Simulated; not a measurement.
# IrRu3: the cost of one run

Program: an electronic-structure code. Level of theory: DFT PBE, scalar-relativistic, plane waves, PAW. These are calculated values, not measurements.

### Step 1. The starting structure

Symmetry: Cmmm, No. 65, orthorhombic system. Conventional cell: a = 5.356 Å, b = 7.575 Å, c = 2.678 Å, α = 90.00°, β = 90.00°, γ = 90.00°. Around Ru (site symmetry 2/m) lie 8 Ru at 2.68 Å and 4 Ir at 2.68 Å. Ru (site symmetry mmm) is surrounded by 10 Ru at 2.68 Å and 2 Ir at 2.68 Å. Around Ir (site symmetry mmm) lie 10 Ru at 2.68 Å and 2 Ir at 2.68 Å.

Coordinates:

```cif
data_structure
_symmetry_space_group_name_H-M 'P 1'
_symmetry_Int_Tables_number 1
_cell_length_a 4.6386
_cell_length_b 4.6386
_cell_length_c 2.6781
_cell_angle_alpha 90.000
_cell_angle_beta 90.000
_cell_angle_gamma 109.471
_cell_volume 54.33
loop_
_atom_site_label
_atom_site_type_symbol
_atom_site_fract_x
_atom_site_fract_y
_atom_site_fract_z
_atom_site_occupancy
Ru1 Ru 0.00000 0.50000 0.00000 1
Ru2 Ru 0.50000 0.50000 0.50000 1
Ru3 Ru 0.50000 0.00000 0.00000 1
Ir1 Ir 0.00000 0.00000 0.50000 1
```

The start is an ordering of an alloy on its end members' structure types: elements ordered on the sites of the Ni type, Ru/Ir on Ni (Cmmm, No. 65).

### Step 2. A first look at the guess

input.yaml reads:

```yaml
crystal:
  lattice:
    - [2.67809207, -3.78739413, 0.0]
    - [2.67809207, 3.78739413, 0.0]
    - [0.0, 0.0, 2.67809207]
  atoms:
    - { symbol: Ru, position: [0.0, 0.5, 0.0] }
    - { symbol: Ru, position: [0.5, 0.5, 0.5] }
    - { symbol: Ru, position: [0.5, 0.0, 0.0] }
    - { symbol: Ir, position: [0.0, 0.0, 0.5] }
basis:
  ecutwfc: 420
kpoints:
  mp_grid: { grid: [4, 4, 6] }
hamiltonian:
  xc: pbe
scf:
  occupations: { method: gaussian, width: 0.1 }
  lower_state_search: "off"
output:
  forces: true
  stress: true
  eigenvalues: true
```

On the command line:

```sh
$ dft run input.yaml --threads 1 --pin off --max-ram 2560MiB --backend cpu --events-out ev --progress --plain --runs-dir out
```

**Question.** How long does this run take on 1 thread of Intel Xeon 6975P-C (Granite Rapids), shared host, and how much memory does it need?

About 1.5 s, with a peak of 0.39 GiB.
